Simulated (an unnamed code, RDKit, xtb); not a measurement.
# C5H9FO2: ranking a sample of isomers, part 2 of 2

A sample of isomers of C5H9FO2 is drawn. Aim: find which of them has the lowest free energy at 298.15 K, then its properties. The sample is small against all isomers, and the most stable one of this formula need not be in it.

xtb, the unnamed code and PySCF; isolated molecules. The steps go on from the part before.

## 9. Energies at the top level

Single points at CCSD(T)/def2-SVP + MP2/def2-TZVPP - MP2/def2-SVP on the refined geometries decide the order.

c548a, CCSD(T)/def2-SVP:

Input file input.yaml:

```yaml
crystal:
  periodic: [false, false, false]
  atoms:
    - symbol: C
      position_ang: [0.921096, 0.274654, 1.866853]
    - symbol: C
      position_ang: [0.033355, 0.804708, 0.746309]
    - symbol: C
      position_ang: [-0.724542, -0.274153, -0.010659]
    - symbol: C
      position_ang: [0.133768, -1.330508, -0.689402]
    - symbol: C
      position_ang: [0.924346, -0.798905, -1.853417]
    - symbol: F
      position_ang: [-1.552237, -0.951080, 0.889170]
    - symbol: O
      position_ang: [0.831769, 0.311406, -2.323306]
    - symbol: O
      position_ang: [1.765252, -1.729091, -2.346762]
    - symbol: H
      position_ang: [1.769832, -0.315622, 1.485213]
    - symbol: H
      position_ang: [1.343132, 1.102909, 2.455591]
    - symbol: H
      position_ang: [0.341859, -0.365478, 2.550163]
    - symbol: H
      position_ang: [-0.722403, 1.491793, 1.163814]
    - symbol: H
      position_ang: [0.614044, 1.387262, 0.012101]
    - symbol: H
      position_ang: [-1.375594, 0.198767, -0.767100]
    - symbol: H
      position_ang: [-0.520215, -2.136343, -1.065933]
    - symbol: H
      position_ang: [0.817902, -1.819170, 0.023424]
    - symbol: H
      position_ang: [2.217392, -1.311929, -3.101430]
basis:
  gaussian:
    orbitals: def2-SVP
correlation:
  method: ccsd_t
  frozen_orbitals: {H: 0, F: 1, O: 1, C: 1}
```

Started as:

```bash
$ dft run input.yaml --threads 4 --pin off --max-ram 7830MiB --events-out events.jsonl --progress --plain --runs-dir runs
```

Log, shortened:

```text
Warning: RAYON_NUM_THREADS=4 ignored (pool sized by the plan → 4); use --threads N
Functional definition: HF
  name "HF"
[...]
1585 factors; integrals over basis functions are off by at most 1.0e-3 eV
[...]
mean field -12066.41254982 eV, -443.4324822978 hartree, gradient 9.8e-6 eV, S^2 0.000000; 0 other end points of the search recorded, 0 dependent functions left out
8 core orbitals not correlated: weight in the atoms' cores, before any rotation towards them, 1.000 or more for the frozen orbitals, at most 0.000 for the correlated occupied ones
reference -12066.41254982 eV, -443.4324822978 hartree; 24, 24 occupied and 125, 125 virtual orbitals, 1585 factors
second order -33.79704291 eV of doubles, -0.00000000 eV of singles
cycle   1  -34.41741802 eV  change   -6.2e-1 eV  update   1.3e-1
[...]
cycle   9  -35.46575886 eV  change   -1.2e-5 eV  update   3.0e-5
perturbative correction -1.02406915 eV, -0.0376338472 hartree
Total energy: -12102.90237784 eV, -444.7734587436 hartree
```

It took 16 s on 4 threads of Intel Xeon 6975P-C (Granite Rapids), shared host; peak memory 2 GiB.

## 10. c548a at MP2/def2-TZVPP

Changes to input.yaml since step 9:

```diff
@@ -39,5 +39,5 @@
   gaussian:
-    orbitals: def2-SVP
+    orbitals: def2-TZVPP
 correlation:
-  method: ccsd_t
+  method: mp2
   frozen_orbitals: {H: 0, F: 1, O: 1, C: 1}
```

Started as:

```bash
$ dft run input.yaml --threads 4 --pin off --max-ram 7830MiB --events-out events.jsonl --progress --plain --runs-dir runs
```

Log:

```text
Warning: RAYON_NUM_THREADS=4 ignored (pool sized by the plan → 4); use --threads N
Functional definition: HF
  name "HF"
  exchange = exact_x
  correlation = 0
2273 factors; integrals over basis functions are off by at most 7.9e-4 eV
mean field evaluation 1: about -12073.8335 eV, gradient 5.4e1 eV
mean field evaluation 2: about -12074.2149 eV, gradient 5.4e1 eV
mean field evaluation 4: about -12080.4813 eV, gradient 6.4e0 eV
mean field evaluation 8: about -12080.6095 eV, gradient 5.8e-1 eV
mean field evaluation 16: about -12080.6114 eV, gradient 2.6e-6 eV
mean field -12080.61143906 eV, -443.9542818531 hartree, gradient 2.6e-6 eV, S^2 0.000000; 0 other end points of the search recorded, 0 dependent functions left out
8 core orbitals not correlated: weight in the atoms' cores, before any rotation towards them, 1.000 or more for the frozen orbitals, at most 0.000 for the correlated occupied ones
reference -12080.61143906 eV, -443.9542818531 hartree; 24, 24 occupied and 342, 342 virtual orbitals, 2273 factors
second order -42.42398877 eV of doubles, -0.00000000 eV of singles
Total energy: -12123.03542784 eV, -445.5133346845 hartree
```

Run time: 6.6 s. Hardware: 4 threads of Intel Xeon 6975P-C (Granite Rapids), shared host; peak memory 1.5 GiB.

## 11. c014a at CCSD(T)/def2-SVP

Input file input.yaml:

```yaml
crystal:
  periodic: [false, false, false]
  atoms:
    - symbol: C
      position_ang: [-0.074851, 2.235702, 0.689556]
    - symbol: C
      position_ang: [-0.587029, 0.865841, 1.114253]
    - symbol: C
      position_ang: [-0.970166, -0.059285, -0.057644]
    - symbol: C
      position_ang: [-1.609208, -1.346012, 0.449464]
    - symbol: C
      position_ang: [0.255694, -0.413362, -0.865158]
    - symbol: F
      position_ang: [-2.740314, -1.039862, 1.182457]
    - symbol: O
      position_ang: [1.030853, -1.299475, -0.587324]
    - symbol: O
      position_ang: [0.422267, 0.390919, -1.934092]
    - symbol: H
      position_ang: [-0.816011, 2.763372, 0.067440]
    - symbol: H
      position_ang: [0.854633, 2.165655, 0.103001]
    - symbol: H
      position_ang: [0.132577, 2.863783, 1.569380]
    - symbol: H
      position_ang: [-1.487145, 0.971213, 1.741516]
    - symbol: H
      position_ang: [0.168289, 0.344234, 1.729846]
    - symbol: H
      position_ang: [-1.684524, 0.469458, -0.712175]
    - symbol: H
      position_ang: [-0.900039, -1.894043, 1.092458]
    - symbol: H
      position_ang: [-1.903268, -2.000964, -0.389260]
    - symbol: H
      position_ang: [1.252495, 0.108493, -2.359174]
basis:
  gaussian: {orbitals: def2-SVP}
correlation: {method: ccsd_t, frozen_orbitals: {H: 0, F: 1, O: 1, C: 1}}
```

Started as:

```bash
$ dft run input.yaml --threads 4 --pin off --max-ram 7830MiB --events-out events.jsonl --progress --plain --runs-dir runs
```

Log, shortened:

```text
Warning: RAYON_NUM_THREADS=4 ignored (pool sized by the plan → 4); use --threads N
Functional definition: HF
  name "HF"
[...]
1587 factors; integrals over basis functions are off by at most 1.1e-3 eV
[...]
mean field -12066.24778308 eV, -443.4264272317 hartree, gradient 9.0e-6 eV, S^2 0.000000; 0 other end points of the search recorded, 0 dependent functions left out
8 core orbitals not correlated: weight in the atoms' cores, before any rotation towards them, 1.000 or more for the frozen orbitals, at most 0.000 for the correlated occupied ones
reference -12066.24778308 eV, -443.4264272317 hartree; 24, 24 occupied and 125, 125 virtual orbitals, 1587 factors
second order -33.85543878 eV of doubles, -0.00000000 eV of singles
cycle   1  -34.44903648 eV  change   -5.9e-1 eV  update   1.3e-1
[...]
cycle   9  -35.50676428 eV  change   -3.0e-6 eV  update   3.3e-5
perturbative correction -1.03284884 eV, -0.0379564946 hartree
Total energy: -12102.78739620 eV, -444.7692332463 hartree
```

It took 16 s on 4 threads of Intel Xeon 6975P-C (Granite Rapids), shared host; peak memory 2 GiB.

## 12. The ranking

Energies in kcal/mol from c548a; G adds the thermal terms to the CCSD(T)/def2-SVP + MP2/def2-TZVPP - MP2/def2-SVP energy. The columns left of the relaxed level are at the tight-binding geometries.

```csv
label,SMILES,spin,GFN2-xTB,HF/STO-3G,r2SCAN-D4/def2-SVP,"r2SCAN-D4/def2-SVP, relaxed",HF/def2-SVP,MP2/def2-SVP,CCSD(T)/def2-SVP + MP2/def2-TZVPP - MP2/def2-SVP,G,share at equilibrium,T1
c548a,CC[C@H](F)CC(=O)O,singlet,0.0,0.0,0.0,0.0,0.0,0.0,0.0,0.0,99.2 %,0.013
c014a,CC[C@H](CF)C(=O)O,singlet,1.4,2.4,4.2,4.0,3.8,2.5,3.0,2.9,0.8 %,0.013
c255a,CO[C@]1(F)CCCO1,singlet,-4.4,-27.9,17.1,17.3,17.1,20.7,18.2,19.5,< 0.1 %,0.011
```

Lowest found: c548a, `CC[C@H](F)CC(=O)O`, a singlet. Bond lengths: C1–C2 1.525 Å, C2–C3 1.520 Å, C3–C4 1.521 Å, C4–C5 1.504 Å, C3–F6 1.397 Å, C5–O7 1.209 Å, C5–O8 1.348 Å, C1–H9 1.102 Å, C1–H10 1.100 Å, C1–H11 1.101 Å, C2–H12 1.103 Å, C2–H13 1.103 Å, C3–H14 1.104 Å, C4–H15 1.104 Å, C4–H16 1.102 Å, O8–H17 0.974 Å. Some angles: C1–C2–C3 114.2°, C2–C3–C4 115.7°, C2–C3–F6 108.6°, C4–C3–F6 106.6°, C3–C4–C5 113.4°, C4–C5–O7 125.8°, C4–C5–O8 111.6°, O7–C5–O8 122.6°, C1–C2–H12 109.7°, C1–C2–H13 111.5°.

```xyz
17

C     0.9211    0.2747    1.8669
C     0.0334    0.8047    0.7463
C    -0.7245   -0.2742   -0.0107
C     0.1338   -1.3305   -0.6894
C     0.9243   -0.7989   -1.8534
F    -1.5522   -0.9511    0.8892
O     0.8318    0.3114   -2.3233
O     1.7653   -1.7291   -2.3468
H     1.7698   -0.3156    1.4852
H     1.3431    1.1029    2.4556
H     0.3419   -0.3655    2.5502
H    -0.7224    1.4918    1.1638
H     0.6140    1.3873    0.0121
H    -1.3756    0.1988   -0.7671
H    -0.5202   -2.1363   -1.0659
H     0.8179   -1.8192    0.0234
H     2.2174   -1.3119   -3.1014
```

## 13. Results

What follows sums up all 2 parts.

```
                                 quantity                                                                     value
                   lowest structure found                                                CC[C@H](F)CC(=O)O, singlet
                            next finalist                      CC[C@H](CF)C(=O)O, singlet, 2.9 kcal/mol higher in G
share at equilibrium, among the finalists                                                                    99.2 %
                                   funnel  48 starts, 45 minima at GFN2-xTB, 17 screening runs, 4 relaxed, 3 ranked
```

In words: `CC[C@H](F)CC(=O)O` comes out lowest. The margin, 2.9 kcal/mol, is modest. r2SCAN-D4/def2-SVP, r2SCAN-D4/def2-SVP, relaxed, HF/def2-SVP and MP2/def2-SVP already put its bonding pattern lowest among the structures in one piece; GFN2-xTB and HF/STO-3G favour the singlet CO[C@]1(F)CCCO1. 10 minima inside the window were never screened. Lowest found is not proven lowest: the search is finite, and each finalist counts with one conformer. Only 14 drawn patterns were tried, so whole families of isomers are missing, and the result ranks this sample alone. The lowest isomer need not be the one that is made and kept in a bottle, which depends on barriers.
